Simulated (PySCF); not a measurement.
# FeI3: ligand-field states, part 2 of 2

PySCF 2.14.0. Atoms count from 0.

## Step 5: Ligand-field states: state-averaged CASSCF (pyramidal angle at 105°)

The job: settings as JSON, then the geometry in Å.

```
{"job": {"kind": "lf", "basis": {"metal": "x2c-TZVPall", "ligand": "x2c-SVPall"}, "nevpt": true, "reuse": true}, "charge": 0, "metal": "Fe", "open_shell": "d5"}
Fe     0.000000     0.000000     0.000000
I      2.438963     0.000000    -0.653518
I     -1.219481     2.112204    -0.653518
I     -1.219481    -2.112204    -0.653518
```

Method: state-averaged CASSCF of the metal d shell, SC-NEVPT2 on the averaged canonical orbitals, state-interaction spin-orbit coupling.

The log of the run:

```text
basis functions 156, electrons 185, active (5e, 5o)
start from the orbitals of the previous structure
stage 1: DIIS on the effective Fock matrix, level shift 0.30
cycle   1  E = -22606.6853870119  dE = -2.261e+04  max|g| = 1.268e+00
cycle   2  E = -22607.1731600901  dE = -4.878e-01  max|g| = 3.150e-01
cycle   3  E = -22607.2868806525  dE = -1.137e-01  max|g| = 5.289e-01
cycle   4  E = -22606.1616655581  dE =  1.125e+00  max|g| = 9.990e-01
cycle   5  E = -22604.1867299143  dE =  1.975e+00  max|g| = 1.615e+00
cycle   6  E = -22602.8622798186  dE =  1.324e+00  max|g| = 1.943e+00
cycle   7  E = -22602.1011373663  dE =  7.611e-01  max|g| = 2.197e+00
cycle   8  E = -22602.0474953265  dE =  5.364e-02  max|g| = 2.204e+00
cycle   9  E = -22602.0373961198  dE =  1.010e-02  max|g| = 2.207e+00
cycle  10  E = -22602.0968992894  dE = -5.950e-02  max|g| = 2.175e+00
cycle  11  E = -22602.1101169301  dE = -1.322e-02  max|g| = 2.169e+00
cycle  12  E = -22602.1052537370  dE =  4.863e-03  max|g| = 2.163e+00
cycle  13  E = -22602.2115364238  dE = -1.063e-01  max|g| = 2.062e+00
cycle  14  E = -22604.8899560818  dE = -2.678e+00  max|g| = 1.306e+00
cycle  15  E = -22607.1851435780  dE = -2.295e+00  max|g| = 4.193e-01
stage 2: quasi-Newton rotations from the point of smallest gradient
cycle  17  E = -22607.3104278647  dE = -1.373e-01  max|g| = 4.811e-01
cycle  18  E = -22607.4334307767  dE = -1.230e-01  max|g| = 1.859e-01
cycle  19  E = -22607.4664223343  dE = -3.299e-02  max|g| = 2.582e-02
cycle  20  E = -22607.4707500057  dE = -4.328e-03  max|g| = 1.561e-02
cycle  21  E = -22607.4722780810  dE = -1.528e-03  max|g| = 1.842e-02
cycle  22  E = -22607.4726630623  dE = -3.850e-04  max|g| = 4.732e-03
cycle  23  E = -22607.4727209679  dE = -5.791e-05  max|g| = 1.796e-03
cycle  24  E = -22607.4727291780  dE = -8.210e-06  max|g| = 1.179e-03
cycle  25  E = -22607.4727325566  dE = -3.379e-06  max|g| = 4.615e-04
cycle  26  E = -22607.4727331645  dE = -6.078e-07  max|g| = 3.668e-04
cycle  27  E = -22607.4727332870  dE = -1.225e-07  max|g| = 1.110e-04
cycle  28  E = -22607.4727333036  dE = -1.662e-08  max|g| = 3.850e-05
cycle  29  E = -22607.4727333085  dE = -4.868e-09  max|g| = 3.095e-05
cycle  30  E = -22607.4727333092  dE = -6.548e-10  max|g| = 1.088e-05
cycle  31  E = -22607.4727333094  dE = -2.146e-10  max|g| = 7.961e-06
converged average energy = -22607.4727333094

 mult deg   label        CASSCF/cm-1   NEVPT2/cm-1
   6   1   6A1                 0.0           0.0
   4   2   4E              26753.8       17445.7
   4   1   4A2             26505.7       17910.2
   4   1   4A1             26841.6       20541.8
   4   2   4E              28672.2       22443.1
   4   2   4E              28089.5       24158.2
   4   2   4E              31854.2       26421.3
   2   1   2A1             39066.3       26666.0
   4   1   4A1             30001.3       27400.4
   4   2   4E              35190.1       29004.2
   4   1   4A1             35708.6       29674.0
   2   2   2E              39570.6       29722.5
   4   1   4A2             33937.7       30181.8
   2   1   2A2             40571.6       32825.2
   2   2   2E              40199.6       32967.8
   2   1   2A2             40266.3       33340.7
   2   2   2E              40843.0       33767.5
   2   2   2E              44314.8       34564.9
   2   1   2A1             40804.9       34665.3
   2   1   2A1             44238.7       34993.4
   2   2   2E              41255.4       35947.7
   2   1   2A2             46990.8       36239.6
   2   2   2E              45729.5       36746.3
   2   1   2A1             41509.4       36990.5
   4   2   4E              40106.6       37754.5
   2   2   2E              47537.1       38347.3
   2   1   2A1             47871.7       39047.3
   2   2   2E              48187.8       39085.0
   2   2   2E              48517.3       39614.1
   2   1   2A2             46481.0       39646.7
   2   1   2A2             47926.9       40233.8
   2   2   2E              49171.7       42243.7
   2   1   2A1             49942.4       42510.3
   2   1   2A1             50961.3       42598.1
   4   1   4A2             48977.6       42747.4
   2   1   2A2             49616.6       43619.2
   2   2   2E              50304.0       45170.1
   4   1   4A2             52088.6       45594.2
   2   2   2E              52808.1       45880.4
   4   1   4A1             51561.1       46730.4
   4   2   4E              52121.6       46920.6
   2   1   2A1             58421.4       47087.2
   2   2   2E              54945.2       48517.7
   2   2   2E              53972.1       49728.6
   2   1   2A1             57046.3       51781.6
   4   2   4E              54446.2       52214.2
   2   2   2E              58728.4       52566.0
   2   1   2A2             57661.8       53561.7
   2   2   2E              59939.6       53721.2
   2   2   2E              58060.5       53843.7
   2   1   2A2             61453.9       56441.7
   2   1   2A2             60299.7       56469.4
   2   1   2A1             61510.0       56748.2
   2   2   2E              71901.7       63024.6
   2   2   2E              72966.7       63084.2
   2   2   2E              77240.0       63981.7
   2   1   2A1             76599.9       65275.3
   2   2   2E              78118.0       66238.8
   2   1   2A2             78723.5       67423.5
   2   2   2E              89511.8       68399.3

spin-orbit levels / cm-1
      0.00  x2  6A1 1.00
      5.33  x2  6A1 1.00
      7.99  x2  6A1 1.00
  17421.33  x2  4E 0.94 4A2 0.05
  17428.10  x2  4E 0.99
  17429.68  x2  4E 0.97
  17455.15  x2  4E 1.00
  17920.01  x2  4A2 0.97
  17947.80  x2  4A2 0.93 4E 0.07
  20538.41  x2  4A1 1.00
  20547.17  x2  4A1 1.00
  22350.99  x2  4E 1.00
  22425.07  x2  4E 1.00
  22486.24  x2  4E 1.00
  22535.69  x2  4E 1.00
  24147.36  x2  4E 1.00
  24154.61  x2  4E 1.00
  24162.78  x2  4E 1.00
  24167.19  x2  4E 1.00
  26288.33  x2  4E 0.99
  26363.68  x2  4E 0.99
  26446.92  x2  4E 0.99
  26534.77  x2  4E 0.98
  26664.00  x2  2A1 0.99
  27396.70  x2  4A1 1.00
  27407.94  x2  4A1 1.00
  28993.11  x2  4E 0.98
  29014.11  x2  4E 0.99
  29029.80  x2  4E 0.97
  29046.91  x2  4E 0.97
```

Wall time 42 s (1 thread of Arm Neoverse N1, shared host); peak memory 0.48 GiB.

In short:

| quantity | value |
| --- | --- |
| spin-orbit constant ζ | 259 cm⁻¹ |

Powder susceptibility:

| T (K) | χT (cm³ K/mol) | μ(eff) |
| --- | --- | --- |
| 2 | 3.749 | 5.48 |
| 20 | 4.370 | 5.91 |
| 100 | 4.385 | 5.92 |
| 300 | 4.385 | 5.92 |

## Step 6: Ligand-field states: state-averaged CASSCF (pyramidal angle at 110°)

The job: settings as JSON, then the geometry in Å.

```
{"job": {"kind": "lf", "basis": {"metal": "x2c-TZVPall", "ligand": "x2c-SVPall"}, "nevpt": true, "reuse": true}, "charge": 0, "metal": "Fe", "open_shell": "d5"}
Fe     0.000000     0.000000     0.000000
I      2.372724     0.000000    -0.863601
I     -1.186362     2.054839    -0.863601
I     -1.186362    -2.054839    -0.863601
```

Method: state-averaged CASSCF of the metal d shell, SC-NEVPT2 on the averaged canonical orbitals, state-interaction spin-orbit coupling.

The log of the run:

```text
basis functions 156, electrons 185, active (5e, 5o)
start from the orbitals of the previous structure
stage 1: DIIS on the effective Fock matrix, level shift 0.30
cycle   1  E = -22606.5957954222  dE = -2.261e+04  max|g| = 1.178e+00
cycle   2  E = -22607.0926259803  dE = -4.968e-01  max|g| = 3.611e-01
cycle   3  E = -22607.2069097989  dE = -1.143e-01  max|g| = 6.727e-01
cycle   4  E = -22606.9905020121  dE =  2.164e-01  max|g| = 5.581e-01
cycle   5  E = -22606.2034894647  dE =  7.870e-01  max|g| = 8.938e-01
cycle   6  E = -22604.8531112740  dE =  1.350e+00  max|g| = 1.386e+00
cycle   7  E = -22603.2202559924  dE =  1.633e+00  max|g| = 1.825e+00
cycle   8  E = -22602.4594150398  dE =  7.608e-01  max|g| = 2.115e+00
cycle   9  E = -22602.1705555914  dE =  2.889e-01  max|g| = 2.321e+00
cycle  10  E = -22602.1006539109  dE =  6.990e-02  max|g| = 2.381e+00
cycle  11  E = -22602.1364745895  dE = -3.582e-02  max|g| = 2.368e+00
cycle  12  E = -22602.2470366839  dE = -1.106e-01  max|g| = 2.307e+00
cycle  13  E = -22602.4643403505  dE = -2.173e-01  max|g| = 2.298e+00
cycle  14  E = -22603.3503884198  dE = -8.860e-01  max|g| = 1.761e+00
cycle  15  E = -22604.7901286317  dE = -1.440e+00  max|g| = 1.328e+00
stage 2: quasi-Newton rotations from the point of smallest gradient
cycle  17  E = -22607.2891505387  dE = -1.965e-01  max|g| = 4.052e-01
cycle  18  E = -22607.4307523367  dE = -1.416e-01  max|g| = 1.097e-01
cycle  19  E = -22607.4531328792  dE = -2.238e-02  max|g| = 3.566e-02
cycle  20  E = -22607.4602359490  dE = -7.103e-03  max|g| = 2.697e-02
cycle  21  E = -22607.4618704056  dE = -1.634e-03  max|g| = 2.247e-02
cycle  23  E = -22607.4624542998  dE = -5.839e-04  max|g| = 1.186e-02
cycle  25  E = -22607.4625697937  dE = -1.155e-04  max|g| = 4.337e-03
cycle  26  E = -22607.4626226102  dE = -5.282e-05  max|g| = 1.350e-03
cycle  27  E = -22607.4626314482  dE = -8.838e-06  max|g| = 1.004e-03
cycle  28  E = -22607.4626340602  dE = -2.612e-06  max|g| = 2.325e-04
cycle  29  E = -22607.4626342603  dE = -2.001e-07  max|g| = 1.036e-04
cycle  30  E = -22607.4626343010  dE = -4.074e-08  max|g| = 5.093e-05
cycle  31  E = -22607.4626343064  dE = -5.395e-09  max|g| = 1.832e-05
cycle  32  E = -22607.4626343070  dE = -5.566e-10  max|g| = 2.966e-06
converged average energy = -22607.4626343070

 mult deg   label        CASSCF/cm-1   NEVPT2/cm-1
   6   1   6A1                 0.0           0.0
   4   2   4E              26148.7       15748.5
   4   1   4A2             25988.6       16170.6
   4   1   4A1             26701.6       20827.9
   4   2   4E              28508.6       21761.4
   2   1   2A1             38207.7       22085.5
   4   2   4E              27826.0       24034.6
   2   2   2E              38742.9       26243.0
   4   1   4A1             29744.5       26823.6
   4   2   4E              32187.4       26996.5
   4   1   4A1             35289.2       28381.0
   4   2   4E              35063.6       29024.6
   2   2   2E              39434.1       29963.3
   2   1   2A2             39551.7       30256.5
   4   1   4A2             34530.8       31467.3
   2   1   2A2             39748.9       31554.6
   2   2   2E              40264.1       32277.8
   2   1   2A1             40113.2       34034.9
   2   2   2E              43841.9       34436.6
   2   1   2A1             43758.6       34470.6
   2   2   2E              40986.4       35417.2
   2   2   2E              45190.5       35445.7
   2   1   2A1             41292.1       36391.5
   4   2   4E              39625.8       37421.4
   2   1   2A2             46572.5       37529.1
   2   1   2A2             47021.2       37697.6
   2   2   2E              47374.4       37828.4
   2   1   2A1             47479.5       38726.1
   2   2   2E              48565.8       39858.8
   2   2   2E              48033.1       40009.2
   2   1   2A1             49956.4       40827.4
   4   1   4A2             47544.7       41440.3
   2   2   2E              49284.4       41998.1
   2   1   2A2             48155.2       42078.2
   2   1   2A2             49355.1       43571.9
   4   1   4A2             51683.2       44649.5
   2   2   2E              50251.8       44659.7
   2   1   2A1             52181.8       45696.2
   4   2   4E              51446.3       46052.4
   4   1   4A1             51021.0       46155.7
   2   2   2E              52807.2       46290.2
   2   1   2A1             58110.4       47558.7
   2   2   2E              54436.3       48207.1
   2   2   2E              54000.3       49809.9
   2   1   2A1             56435.7       49900.4
   4   2   4E              53717.3       50941.2
   2   1   2H              57277.2       51847.2
   2   2   2G              57275.9       52753.9
   2   2   2E              59240.4       52782.1
   2   2   2E              58350.4       53586.1
   2   1   2A2             58873.8       54272.2
   2   1   2A2             60806.4       55743.7
   2   1   2A1             61191.7       56008.0
   2   2   2E              70766.0       61339.1
   2   2   2E              72349.1       62394.4
   2   2   2E              76540.0       63437.2
   2   2   2E              77305.3       64860.8
   2   1   2A2             77510.6       65777.5
   2   1   2A1             76604.4       65978.6
   2   1   2A1             75312.1       66167.1

spin-orbit levels / cm-1
      0.00  x2  6A1 1.00
      3.66  x2  6A1 1.00
      5.49  x2  6A1 1.00
  15711.56  x2  4E 0.95 4A2 0.05
  15722.36  x2  4E 0.95 4A2 0.04
  15723.91  x2  4E 0.96 4A2 0.04
  15767.94  x2  4E 1.00
  16188.64  x2  4A2 0.96 4E 0.04
  16220.65  x2  4A2 0.90 4E 0.10
  20817.52  x2  4A1 1.00
  20828.02  x2  4A1 0.99
  21678.62  x2  4E 0.97
  21743.04  x2  4E 0.99
  21796.82  x2  4E 1.00
  21841.24  x2  4E 1.00
  22098.64  x2  2A1 0.96
  24021.11  x2  4E 1.00
  24032.06  x2  4E 1.00
  24034.67  x2  4E 1.00
  24038.98  x2  4E 1.00
  26228.98  x2  2E 0.99
  26293.88  x2  2E 0.99
  26818.72  x2  4A1 0.91 4E 0.08
  26822.26  x2  4A1 1.00
  26891.10  x2  4E 0.92 4A1 0.07
  26943.34  x2  4E 0.97
  27007.48  x2  4E 0.98
  27076.46  x2  4E 0.98
  28344.69  x2  4A1 0.95 4E 0.04
  28373.72  x2  4A1 0.98
```

Run time: 44 s. Hardware: 1 thread of Arm Neoverse N1, shared host; peak memory 0.48 GiB.

Key values:

| quantity | value |
| --- | --- |
| spin-orbit constant ζ | 250 cm⁻¹ |

Powder susceptibility:

| T (K) | χT (cm³ K/mol) | μ(eff) |
| --- | --- | --- |
| 2 | 3.943 | 5.62 |
| 20 | 4.378 | 5.92 |
| 100 | 4.385 | 5.92 |
| 300 | 4.385 | 5.92 |

## Step 7: The runs side by side

From the NEVPT2 states (cm⁻¹; the spread is that of the fitted one-electron ligand-field levels):

| step | setting | ground state | next state | orbital spread | Racah B | ζ | μ(eff), 300 K |
| --- | --- | --- | --- | --- | --- | --- | --- |
| 2 | as given | 6A1' | 4A2'' at 19955 | 10446 | 880 | 271 | 5.92 |
| 3 | pyramidal angle at 95 | 6A1 | 4E at 19718 | 10290 | 878 | 270 | 5.92 |
| 4 | pyramidal angle at 100 | 6A1 | 4E at 18746 | 9952 | 868 | 265 | 5.92 |
| 5 | pyramidal angle at 105 | 6A1 | 4E at 17446 | 9531 | 856 | 259 | 5.92 |
| 6 | pyramidal angle at 110 | 6A1 | 4E at 15748 | 9291 | 840 | 250 | 5.92 |

## Step 8: Summary of results

What follows sums up all 2 parts.

```
                                                                 quantity       value
                    spin-orbit constant ζ (step 2, state-averaged CASSCF)    271 cm⁻¹
        ground multiplicity, μ(eff) at 300 K (step 2, 3 donors at 2.52 Å)  6, 5.92 μB
        ground multiplicity, μ(eff) at 300 K (step 3, 3 donors at 2.53 Å)  6, 5.92 μB
        ground multiplicity, μ(eff) at 300 K (step 4, 3 donors at 2.53 Å)  6, 5.92 μB
        ground multiplicity, μ(eff) at 300 K (step 5, 3 donors at 2.53 Å)  6, 5.92 μB
ground multiplicity, μ(eff) at 300 K (step 6, 3 donors at 2.52 to 2.53 Å)  6, 5.92 μB
```

In step 2 ζ is 58 % of the free ion's 466 cm⁻¹: an effective value, diluted by mixing with the ligands. In step 2, χT goes from 3.59 at 2 K to 4.39 cm³ K/mol at 300 K, as higher levels fill or mix in. The spread of the ligand-field levels runs from 9291 cm⁻¹ (pyramidal angle at 110) to 10446 cm⁻¹ (as given); μ(eff) at 300 K: 5.92 μB.
